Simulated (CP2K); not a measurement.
# Two attempts at GeNH4S− (SMILES [NH2][GeH-][SH])

Wanted: energy and forces of GeNH4S−, GFN2-xTB.

The calculation is run with CP2K 2026.2.

2 further runs of the same task are left out: 2 set aside as unsound or not needed.

### 1 The system as given

The species is GeNH4S− (7 atoms), meant as a singlet with charge -1. SMILES: `[NH2][GeH-][SH]`. Geometry: a GFN2-xTB relaxation, a rough one for these elements and not checked as a minimum. This is one conformer, not always the lowest.

Bond lengths: N1–Ge2 1.936 Å, Ge2–S3 2.463 Å, N1–H4 1.013 Å, N1–H5 1.017 Å, S3–H7 1.314 Å. Angles: N1–Ge2–S3 99.2°, Ge2–N1–H4 111.4°, Ge2–N1–H5 110.3°, Ge2–S3–H7 86.5°, H4–N1–H5 105.8°. A long bond or contact: Ge2–H6 1.920 Å.

### 2 Try one

Input file molecule.inp:

```
&GLOBAL
  PROJECT_NAME molecule
  RUN_TYPE ENERGY_FORCE
  PRINT_LEVEL MEDIUM
&END

&FORCE_EVAL
  METHOD Quickstep
  &DFT
    CHARGE 0
    MULTIPLICITY 1
    &QS
      METHOD XTB
      EPS_DEFAULT 1.0E-10
      &XTB
        GFN_TYPE TBLITE
        &TBLITE
          METHOD GFN2
        &END
        CHECK_ATOMIC_CHARGES F
      &END
    &END
    &POISSON
      PERIODIC NONE
      POISSON_SOLVER ANALYTIC
    &END
    &SCF
      SCF_GUESS ATOMIC
      EPS_SCF 1.0E-07
      MAX_SCF 150
      ADDED_MOS 2
      &DIAGONALIZATION
        ALGORITHM STANDARD
      &END
      &MIXING
        METHOD DIRECT_P_MIXING
        ALPHA 0.4
      &END
      &SMEAR ON
        METHOD FERMI_DIRAC
        ELECTRONIC_TEMPERATURE [K] 300
      &END
    &END
    &PRINT
      &MOMENTS
        PERIODIC F
        REFERENCE COM
        MAX_MOMENT 1
      &END
      &MO ON
        ENERGIES T
        OCCUPATION_NUMBERS T
        NDIGITS 6
        &EACH
          QS_SCF 0
        &END
        ADD_LAST NUMERIC
      &END
      &HIRSHFELD OFF
      &END
    &END
  &END
  &SUBSYS
    &CELL
      ABC [angstrom] 14 12.7 11.9
      PERIODIC NONE
    &END
    &COORD
      N     -1.401130     0.422600    -0.048950
      Ge    -0.116130    -0.371570     1.162250
      S      1.326060    -1.506120    -0.480010
      H     -0.942680     0.974270    -0.764330
      H     -1.913320    -0.302600    -0.544710
      H      1.005370     1.187270     1.168370
      H      2.041840    -0.403860    -0.492620
    &END
    &TOPOLOGY
      &CENTER_COORDINATES
      &END
    &END
  &END
  &PRINT
    &FORCES ON
    &END
  &END
&END
```

Started as:

```sh
$ OMP_NUM_THREADS=1 cp2k.psmp -i molecule.inp > molecule.out 2>&1
```

Log:

```text
CP2K| version string:                                       CP2K version 2026.2
[...]
 GLOBAL| Method name                                                        CP2K
[...]
 GLOBAL| Run type                                                   ENERGY_FORCE
[...]
                             - Atoms:                                          7
[...]
                             - Spherical basis functions:                     26
[...]
 Number of electrons:                                                         19
[...]
  *** SCF run converged in    29 steps ***
[...]
  Fermi energy:                                                -0.38355003425362
[...]
 TB_DIPOLE| Moment [Debye]         -0.86822407       0.40918319       0.47414360
 TB_DIPOLE| Derivative [a.u.]       0.00000000       0.00000000       0.00000000
[...]
 ENERGY| Total FORCE_EVAL ( QS ) energy [hartree]            -10.112491482575168
 FORCES| Atomic forces [hartree/bohr]
 FORCES|   Atom     x               y               z               |f|
 FORCES|      1  3.96951382E-03 -1.18082629E-02  7.29001300E-03   1.44338630E-02
 FORCES|      2  1.09132371E-02  1.84553880E-02 -2.04376004E-02   2.96208643E-02
 FORCES|      3 -8.88605508E-03 -7.67763852E-04  6.51012886E-03   1.10423373E-02
 FORCES|      4  2.14571805E-03  1.46742673E-03  3.06081384E-05   2.59968922E-03
 FORCES|      5 -3.36634514E-03  1.92954302E-03  1.41333174E-03   4.12951843E-03
 FORCES|      6 -9.15378705E-03 -1.16852949E-02  4.40555904E-03   1.54837620E-02
 FORCES|      7  4.37771826E-03  2.40896388E-03  7.87959626E-04   5.05849824E-03
 FORCES| Sum     1.47451495E-17 -4.77048956E-18  4.92227786E-17
 FORCES| Total atomic force                                       5.16048345E-17
[...]
```

Run time: 0.92 s. Hardware: 1 thread of Intel Xeon 6975P-C (Granite Rapids), shared host; peak memory 0.19 GiB.

### 3 Diagnosis

It ran to the end. The result can't be trusted all the same.

What is wrong: the electron count doesn't fit the spin or reference typed: an even count needs an odd multiplicity, an odd count an even one. To mend it: charge -1 in place of 0. That is the species meant; for the charge typed, the multiplicity would have to change.

### 4 Second attempt

Input file molecule.inp:

```
&global
  project_name molecule
  run_type ENERGY_FORCE
  print_level MEDIUM
&end global
&force_eval
  method Quickstep
  &dft
    charge -1
    &qs
      method XTB
      eps_default 1.0E-10
      &xtb
        gfn_type TBLITE
        &tblite
          method GFN2
        &end tblite
        check_atomic_charges F
      &end xtb
    &end qs
    ! isolated system
    &poisson
      periodic NONE
      poisson_solver ANALYTIC
    &end poisson
    &scf
      scf_guess ATOMIC
      eps_scf 1.0E-07
      max_scf 150
      added_mos 2
      &diagonalization
        algorithm STANDARD
      &end diagonalization
      &mixing
        method DIRECT_P_MIXING
        alpha 0.4
      &end mixing
      &smear ON
        method FERMI_DIRAC
        electronic_temperature [K] 300
      &end smear
    &end scf
    ! extra output
    &print
      &moments
        periodic F
        reference COM
        max_moment 1
      &end moments
      &mo ON
        energies T
        occupation_numbers T
        ndigits 6
        &each
          qs_scf 0
        &end each
        add_last NUMERIC
      &end mo
      &hirshfeld OFF
      &end hirshfeld
    &end print
  &end dft
  &subsys
    ! vacuum box
    &cell
      abc 14 12.7 11.9
      periodic NONE
    &end cell
    &coord
      N     -1.401130     0.422600    -0.048950
      Ge    -0.116130    -0.371570     1.162250
      S      1.326060    -1.506120    -0.480010
      H     -0.942680     0.974270    -0.764330
      H     -1.913320    -0.302600    -0.544710
      H      1.005370     1.187270     1.168370
      H      2.041840    -0.403860    -0.492620
    &end coord
    &topology
      &center_coordinates
      &end center_coordinates
    &end topology
  &end subsys
  ! extra output
  &print
    &forces ON
    &end forces
  &end print
&end force_eval
```

Started as:

```sh
$ OMP_NUM_THREADS=1 cp2k.psmp molecule.inp > molecule.out
```

Log:

```text
CP2K| version string:                                       CP2K version 2026.2
[...]
 GLOBAL| Method name                                                        CP2K
[...]
 GLOBAL| Run type                                                   ENERGY_FORCE
[...]
                             - Atoms:                                          7
[...]
                             - Spherical basis functions:                     26
[...]
 Number of electrons:                                                         20
[...]
  *** SCF run converged in    15 steps ***
[...]
  Fermi energy:                                                -0.02298295408282
[...]
 TB_DIPOLE| Moment [Debye]         -2.92097445      -1.61438656       2.32555119
 TB_DIPOLE| Derivative [a.u.]       0.00000000       0.00000000       0.00000000
[...]
 ENERGY| Total FORCE_EVAL ( QS ) energy [hartree]            -10.386179329961243
 FORCES| Atomic forces [hartree/bohr]
 FORCES|   Atom     x               y               z               |f|
 FORCES|      1 -3.17180181E-04 -2.79254791E-04  9.38001154E-05   4.32879853E-04
 FORCES|      2  3.99387970E-05  1.77160312E-04  4.29330151E-05   1.86612239E-04
 FORCES|      3  1.10397504E-04  1.22476470E-04 -9.94392737E-05   1.92551977E-04
 FORCES|      4  1.29127527E-04  4.81737417E-05 -1.87412365E-04   2.32632805E-04
 FORCES|      5  1.42391183E-04  1.66941873E-04  8.12256763E-05   2.33971042E-04
 FORCES|      6 -1.82114106E-05 -9.01399003E-05  3.82462566E-05   9.95973556E-05
 FORCES|      7 -8.64634202E-05 -1.45357706E-04  3.06465748E-05   1.71883676E-04
 FORCES| Sum    -3.43963139E-17 -7.56773116E-17 -2.59056557E-17
 FORCES| Total atomic force                                       8.70704594E-17
[...]
```

Wall time 0.92 s (1 thread of Intel Xeon 6975P-C (Granite Rapids), shared host); peak memory 0.18 GiB.

### 5 Summary of results

Level: GFN2-xTB.

| quantity | value |
| --- | --- |
| total energy | -10.38618 Eh |
| HOMO energy | -4.55 eV |
| LUMO energy | 0.27 eV |
| HOMO–LUMO gap | 4.82 eV |
| largest force on an atom | 0.022 eV/Å |
